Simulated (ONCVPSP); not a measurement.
# An ONCV potential for germanium, from input to tests

Do these settings give a usable potential? It is generated, then checked for transferability, scattering, ghosts and hardness.

Method: ONCVPSP 4.0.1.1 (patched build), PBEsol, scalar-relativistic.

## (1) The atom and the settings

The settings as typed:

| Quantity | Value |
| --- | --- |
| element | germanium (Ge, Z = 32) |
| type | optimised norm-conserving Vanderbilt (ONCV) |
| frozen core | [Ar] 3d10 |
| valence charge | 4 |
| reference configuration | 4s2 4p2 |
| partial waves | 4s: rc 1.60 bohr, ncon 5, nbas 8, qcut 4.7 1/bohr, 2 projectors, debl 3.2 Ha; 4p: rc 2.45 bohr, ncon 3, nbas 6, qcut 3.3 1/bohr, 1 projector; d scattering state at 0.31 Ha: rc 2.05 bohr, ncon 3, nbas 7, qcut 5.2 1/bohr, 2 projectors, debl 2.7 Ha |
| local potential | polynomial inside 1.35 bohr (lpopt 1, dvloc0 4 Ha) |
| core correction | polynomial model core, fcfact 0.25 |

## (2) Generation

Ge.dat reads:

```
# ATOM AND REFERENCE CONFIGURATION
# atsym  z   nc   nv     iexc    psfile
  Ge 32.00    6    2  -116133      upf
#
#   n    l    f
    1    0    2.00
    2    0    2.00
    2    1    6.00
    3    0    2.00
    3    1    6.00
    3    2   10.00
    4    0    2.00
    4    1    2.00
#
# PSEUDOPOTENTIAL AND OPTIMIZATION
# lmax
    2
#
#   l,   rc,      ep,       ncon, nbas, qcut
    0    1.60    0.00    5    8    4.70
    1    2.45    0.00    3    6    3.30
    2    2.05    0.31    3    7    5.20
#
# LOCAL POTENTIAL
# lloc, lpopt,  rc(5),   dvloc0
    4    1    1.35    4.00
#
# VANDERBILT-KLEINMAN-BYLANDER PROJECTORs
# l, nproj, debl
    0    2    3.20
    1    1    0.90
    2    2    2.70
#
# MODEL CORE CHARGE
# icmod, fcfact, rcfact
    1    0.25    0.00
#
# LOG DERIVATIVE ANALYSIS
# epsh1, epsh2, depsh
   -2.00    5.00    0.02
#
# OUTPUT GRID
# rlmax, drl
    6.00    0.01
#
# TEST CONFIGURATIONS
# ncnf
    4
# nvcnf
#   n    l    f
    2
    4    0    2.00
    4    1    1.00
#
    2
    4    0    2.00
    4    1    0.00
#
    2
    4    0    1.00
    4    1    0.00
#
    2
    4    0    1.00
    4    1    3.00
#
```

On the command line:

```sh
$ oncvpsp.x < Ge.dat > Ge.out
```

What the program wrote to Ge.out (without the consistency checks and plot data):

```text
ONCVPSP  (Optimized Norm-Conservinng Vanderbilt PSeudopotential)
scalar-relativistic version 4.0.1.1, modified

#   n    l    f        energy (Ha)
    1    0    2.00    -4.0247926E+02
    2    0    2.00    -5.0369946E+01
    2    1    6.00    -4.4028549E+01
    3    0    2.00    -6.1781554E+00
    3    1    6.00    -4.2418163E+00
    3    2   10.00    -1.0772108E+00
    4    0    2.00    -4.3157489E-01
    4    1    2.00    -1.4321623E-01

Reference configufation results
  iterations    26
  all-electron total energy (Ha)   -2.09729404D+03

Begin loop to  construct optimized pseudo wave functions
and semi-local pseudopoentials for all angular momenta

   Wellstate for l =  0  n =  6
     eigenvalue =   2.7684
     asymptotic potential =   3.2684
     half-point radius =  3.3095

Calculating optimized projector #   1

 for l=   0

    Fraction of norm inside rc  0.277627
    Optimizing pswf for qcut=   4.70 a_B^-1,  ecut=  11.04 Ha
    Residual kinetic energy error=  6.59D-04 Ha

    Energy error per electron        Cutoff
         Ha          eV             Ha
         0.01000     0.27211        5.83
         0.00100     0.02721        9.25
         0.00010     0.00272       55.82
         0.00001     0.00027       67.22

Calculating optimized projector #   2

 for l=   0

    Fraction of norm inside rc  0.101328
    Optimizing pswf for qcut=   4.70 a_B^-1,  ecut=  11.04 Ha
    Residual kinetic energy error=  1.14D-02 Ha

    Energy error per electron        Cutoff
         Ha          eV             Ha
         0.01000     0.27211       11.38
         0.00100     0.02721       16.32
         0.00010     0.00272       52.38
         0.00001     0.00027       84.23

Calculating optimized projector #   1

 for l=   1

    Fraction of norm inside rc  0.424653
    Optimizing pswf for qcut=   3.30 a_B^-1,  ecut=   5.43 Ha
    Residual kinetic energy error=  4.73D-05 Ha

    Energy error per electron        Cutoff
         Ha          eV             Ha
         0.01000     0.27211        1.82
         0.00100     0.02721        2.69
         0.00010     0.00272        4.06
         0.00001     0.00027       17.29

   Wellstate for l =  2  n =  4
     eigenvalue =   0.3100
     asymptotic potential =   0.8100
     half-point radius =  4.7444

   Wellstate for l =  2  n =  6
     eigenvalue =   3.0100
     asymptotic potential =   3.5100
     half-point radius =  3.8559

Calculating optimized projector #   1

 for l=   2

    Fraction of norm inside rc  0.113951
    Optimizing pswf for qcut=   5.21 a_B^-1,  ecut=  13.57 Ha
    Residual kinetic energy error=  1.02D-04 Ha

    Energy error per electron        Cutoff
         Ha          eV             Ha
         0.01000     0.27211        3.39
         0.00100     0.02721        9.74
         0.00010     0.00272       14.19
         0.00001     0.00027       49.94

Calculating optimized projector #   2

 for l=   2

    Fraction of norm inside rc  0.168800
    Optimizing pswf for qcut=   5.21 a_B^-1,  ecut=  13.57 Ha
    Residual kinetic energy error=  3.29D-02 Ha

    Energy error per electron        Cutoff
         Ha          eV             Ha
         0.01000     0.27211       35.31
         0.00100     0.02721       73.51

Construct Vanderbilt / Kleinmman-Bylander projectors

B matrix Hermiticity error, ll=   0
   1   2   -2.0536E-04

  Orthonormal projector coefficients -1.0355E+01  2.4757E+00

B matrix Hermiticity error, ll=   2
   1   2   -1.0174E-04

  Orthonormal projector coefficients  8.6965E+00  5.4345E-01

Model core correction analysis
  based on d2Exc/dn_idn_j

d2excae - all-electron derivatives

   -2.638743D-02   -1.546415D-02
   -1.647161D-02   -1.042019D-02

d2excps - pseudofunction derivatives with no core correction

   -3.636932D-02   -1.960148D-02
   -2.064992D-02   -1.194513D-02

rms 2nd derivative error    5.842504E-03

Polynomial model core charge

d2excps - pseudofunction derivatives with core correction

   -2.629121D-02   -1.510771D-02
   -1.611548D-02   -1.001242D-02

rms 2nd derivative error    3.276478E-04

Pseudoatom total energy   -3.850871

Diagnostic tests using Vanderbilt-Kleinman-Bylander pseudopotentials
  1 or more projectors used as specified by nproj input data

   l    rcore       rmatch      e in        delta e   norm test  slope test

   0   1.6044450   1.6531594  -0.4315749  -0.0000015   1.0000585   1.0000227
run_diag: lschvkbbe ERROR   2   2   0  60  2.76842512E+00  2.44158261E+00
   0   1.6044450   1.6531594   2.7684251  -0.3268425   0.3462820   1.0686391

   1   2.4534740   2.5279668  -0.1432162   0.0000096   1.0000111   1.0002279

   2   2.0504163   2.1126714   0.3100000  -0.0002281   0.9997071   0.9997071
   2   2.0504163   2.1126714   3.0100000  -0.0001646   1.0009127   1.0009127

 Testing for bound ghosts
   n   l    E NL Schr. Eq   E Basis Diag.   E Cutoff

       0                       -5.612617    101.09  WARNING - GHOST(-)
   1   0       -0.431576       -0.420750    101.09

   2   1       -0.143207       -0.139833     16.25

 Testing for highly-localized positive-energy ghosts
       l    <radius>/rc     E Basis Diag.   E Cutoff

Test configuration 0

   n   l     f        eae           eps        diff
   1   0  2.0000 -402.47925915
   2   0  2.0000  -50.36994596
   2   1  6.0000  -44.02854919
   3   0  2.0000   -6.17815540
   3   1  6.0000   -4.24181632
   3   2 10.0000   -1.07721084
   4   0  2.0000   -0.43157489   -0.43157638   -1.49D-06
   4   1  2.0000   -0.14321623   -0.14320668    9.55D-06

    Total energies and differences
      AE_ref= -2.09729404D+03  AE_tst= -2.09729404D+03  dif=  0.00D+00
      PS_ref= -3.85087134D+00  PS_tst= -3.85087134D+00  dif= -4.44D-16
      PSP excitation error=  4.44D-16

Test configuration 1

   n   l     f        eae           eps        diff
   1   0  2.0000 -402.81481964
   2   0  2.0000  -50.70273372
   2   1  6.0000  -44.36169648
   3   0  2.0000   -6.51055147
   3   1  6.0000   -4.57423367
   3   2 10.0000   -1.40889149
   4   0  2.0000   -0.73106627   -0.73220535   -1.14D-03
   4   1  1.0000   -0.41368296   -0.41445282   -7.70D-04

    Total energies and differences
      AE_ref= -2.09729404D+03  AE_tst= -2.09702014D+03  dif=  2.74D-01
      PS_ref= -3.85087134D+00  PS_tst= -3.57670554D+00  dif=  2.74D-01
      PSP excitation error= -2.65D-04

Test configuration 2

   n   l     f        eae           eps        diff
   1   0  2.0000 -403.22436181
   2   0  2.0000  -51.10592045
   2   1  6.0000  -44.76566347
   3   0  2.0000   -6.91266269
   3   1  6.0000   -4.97630339
   3   2 10.0000   -1.80910453
   4   0  2.0000   -1.07613442   -1.08206928   -5.93D-03

    Total energies and differences
      AE_ref= -2.09729404D+03  AE_tst= -2.09645239D+03  dif=  8.42D-01
      PS_ref= -3.85087134D+00  PS_tst= -3.00641433D+00  dif=  8.44D-01
      PSP excitation error= -2.81D-03

Test configuration 3

   n   l     f        eae           eps        diff
   1   0  2.0000 -403.75293915
   2   0  2.0000  -51.62171909
   2   1  6.0000  -45.28256486
   3   0  2.0000   -7.42891696
   3   1  6.0000   -5.49206982
   3   2 10.0000   -2.31953567
   4   0  1.0000   -1.48424128   -1.50007258   -1.58D-02

    Total energies and differences
      AE_ref= -2.09729404D+03  AE_tst= -2.09517392D+03  dif=  2.12D+00
      PS_ref= -3.85087134D+00  PS_tst= -1.71728376D+00  dif=  2.13D+00
      PSP excitation error= -1.35D-02

Test configuration 4

   n   l     f        eae           eps        diff
   1   0  2.0000 -402.54582572
   2   0  2.0000  -50.43387774
   2   1  6.0000  -44.09247736
   3   0  2.0000   -6.24414314
   3   1  6.0000   -4.30760385
   3   2 10.0000   -1.14115870
   4   0  1.0000   -0.46671607   -0.46683306   -1.17D-04
   4   1  3.0000   -0.16862105   -0.16873378   -1.13D-04

    Total energies and differences
      AE_ref= -2.09729404D+03  AE_tst= -2.09700073D+03  dif=  2.93D-01
      PS_ref= -3.85087134D+00  PS_tst= -3.55751266D+00  dif=  2.93D-01
      PSP excitation error= -5.57D-05
```

Run time: 2.6 s. Hardware: 1 thread of Intel Xeon 6975P-C, shared host.

Partial waves on a coarse radial grid (AE all-electron, PS pseudo):

| r (bohr) | 4p AE | 4p PS |
| --- | --- | --- |
| 0.123 | 0.1452 | 0.0053 |
| 0.245 | -0.0370 | 0.0208 |
| 0.368 | -0.2079 | 0.0463 |
| 0.490 | -0.2465 | 0.0804 |
| 0.613 | -0.1885 | 0.1225 |
| 0.735 | -0.0838 | 0.1702 |
| 0.858 | 0.0362 | 0.2224 |
| 0.980 | 0.1520 | 0.2763 |
| 1.103 | 0.2573 | 0.3309 |
| 1.225 | 0.3471 | 0.3833 |
| 1.348 | 0.4225 | 0.4331 |
| 1.470 | 0.4828 | 0.4782 |
| 1.593 | 0.5306 | 0.5184 |
| 1.715 | 0.5664 | 0.5524 |
| 1.838 | 0.5922 | 0.5801 |
| 1.960 | 0.6091 | 0.6007 |
| 2.083 | 0.6186 | 0.6140 |
| 2.205 | 0.6217 | 0.6200 |
| 2.328 | 0.6195 | 0.6193 |
| 2.450 | 0.6130 | 0.6130 |
| 2.573 | 0.6029 | 0.6029 |
| 2.695 | 0.5901 | 0.5901 |
| 2.818 | 0.5748 | 0.5748 |
| 2.940 | 0.5580 | 0.5580 |
| 3.063 | 0.5397 | 0.5397 |
| 3.185 | 0.5206 | 0.5206 |

Densities times 4π (e/bohr³); a dash where the program caps the true core:

| r (bohr) | pseudo valence | true core | model core |
| --- | --- | --- | --- |
| 0.123 | 0.02226 | – | 4.111 |
| 0.368 | 0.07409 | – | 4.032 |
| 0.613 | 0.2227 | – | 3.672 |
| 0.858 | 0.4226 | – | 2.946 |
| 1.103 | 0.5981 | – | 1.995 |
| 1.348 | 0.6937 | 1.551 | 1.093 |
| 1.593 | 0.6518 | 0.4951 | 0.4711 |
| 1.838 | 0.5361 | 0.1712 | 0.1711 |
| 2.083 | 0.4097 | 0.06282 | 0.06282 |
| 2.328 | 0.2982 | 0.02402 | 0.02402 |
| 2.573 | 0.2104 | 0.009459 | 0.009459 |
| 2.818 | 0.1464 | 0.003807 | 0.003807 |
| 3.063 | 0.1012 | 0.001558 | 0.001558 |

## (3) The configuration tests of the same run

The tests as a table, with energies relative to 4s2 4p2.

| valence configuration | charge | ΔE all-electron (eV) | error AE − PS (meV) |
| --- | --- | --- | --- |
| 4s2 4p1 | +1 | 7.453 | -7.2 |
| 4s2 4p0 | +2 | 22.902 | -76 |
| 4s1 4p0 | +3 | 57.691 | -367 |
| 4s1 4p3 | 0 | 7.981 | -1.5 |

## (4) Logarithmic derivatives

Taken from the files of the generation run. The phase is arctan(r·R′/R) of the radial function R, unwrapped, with energies in Ha. A pole is an energy at which the radial function vanishes at the test radius. The pseudo phase is shifted by a multiple of π to meet the all-electron one at the reference energy. Levels narrower than the energy grid can be missing from the poles. The last column is the largest difference on the grid between −0.5 and +0.5 Ha.

| channel | radius (bohr) | reference (Ha) | poles AE | poles PS | window around the reference with phases within 0.05 rad (Ha) | largest difference near zero (rad) |
| --- | --- | --- | --- | --- | --- | --- |
| s | 1.62 | -0.43 | 2.91 | 2.91 | the whole range | 0.000 |
| p | 2.48 | -0.14 | 0.71, 4.81 | 0.67, 3.26 | below 1.1 | 0.006 |
| d | 2.08 | 0.31 | -1.03, 2.80 | 2.80 | -0.6 to 4.1 | 0.029 |

Phases (rad) along the scan:

| E (Ha) | d AE | d PS | p AE | p PS |
| --- | --- | --- | --- | --- |
| -1.98 | 1.247 | -1.838 | 1.284 | 1.282 |
| -1.62 | 1.183 | -1.867 | 1.232 | 1.230 |
| -1.26 | 0.929 | -1.907 | 1.144 | 1.141 |
| -0.90 | -1.814 | -1.964 | 0.959 | 0.954 |
| -0.54 | -2.007 | -2.053 | 0.390 | 0.383 |
| -0.18 | -2.193 | -2.211 | -0.835 | -0.835 |
| 0.18 | -2.538 | -2.540 | -1.330 | -1.333 |
| 0.54 | -3.231 | -3.238 | -1.513 | -1.523 |
| 0.90 | -3.941 | -3.961 | -1.624 | -1.651 |
| 1.26 | -4.295 | -4.311 | -1.727 | -1.808 |
| 1.62 | -4.469 | -4.480 | -1.874 | -2.274 |
| 1.98 | -4.572 | -4.578 | -2.228 | -4.020 |
| 2.34 | -4.643 | -4.646 | -3.445 | -4.476 |
| 2.70 | -4.698 | -4.699 | -4.240 | -4.607 |
| 3.06 | -4.748 | -4.748 | -4.460 | -4.680 |
| 3.42 | -4.799 | -4.802 | -4.558 | -4.736 |
| 3.78 | -4.859 | -4.873 | -4.615 | -4.793 |
| 4.14 | -4.943 | -5.004 | -4.656 | -4.867 |
| 4.50 | -5.092 | -5.394 | -4.688 | -5.007 |
| 4.86 | -5.463 | -6.857 | -4.716 | -5.478 |

## (5) Plane-wave cutoff and ghosts

From the same output: the cutoffs (Ha) at which the residual kinetic energy of the hardest occupied pseudo-wave falls to 1 and 0.1 mHa per electron are 9.2 Ha and 56 Ha.

The program's own ghost test: GHOST(-) flagged for s at -152.7 eV; no localised positive-energy state flagged.

Cutoff (Ha) at which the first wave of each channel reaches a given error (Ha per electron):

| error | s | p | d |
| --- | --- | --- | --- |
| 1.0e-02 | 5.8 | 1.8 | 3.4 |
| 3.2e-03 | 7.3 | 2.3 | 7.2 |
| 1.0e-03 | 9.3 | 2.7 | 9.7 |
| 3.2e-04 | 41.7 | 3.2 | 11.6 |
| 1.0e-04 | 55.8 | 4.1 | 14.2 |
| 3.2e-05 | 62.2 | 8.4 | 39.0 |
| 1.0e-05 | 67.2 | 17.3 | 49.9 |

## (6) Summary of results

| quantity | value |
| --- | --- |
| cutoffs for 1 and 0.1 mHa per electron, occupied waves | 9.2 Ha and 56 Ha |
| bound ghosts | s at -152.73 eV |
| GHOST(+) flags | none at low energy |
| largest test error (AE − PS) | -367 meV, for 4s1 4p0 |
| largest phase difference near zero energy, channels read | 0.029 rad |
| rms error of d²Exc/dn², without and with the model core | 5.84 and 0.33 mHa |

A bound ghost (s) makes it unfit for use: electrons can fall into a state that the atom doesn't have. By total energies transferability is poor: the largest error is 367 meV on 57.7 eV, for 4s1 4p0. That test lies far up in energy; among those under 40 eV, nearer to bonding, the largest error is 76 meV. The tighter tolerance needs 56 Ha, and converged work needs a cutoff nearer that. At the looser tolerance the 4s wave is the slowest; 4p needs 3 Ha. Near zero energy the phases of the channels with partial waves agree within 0.029 rad. All of this concerns the isolated atom, not yet a solid.
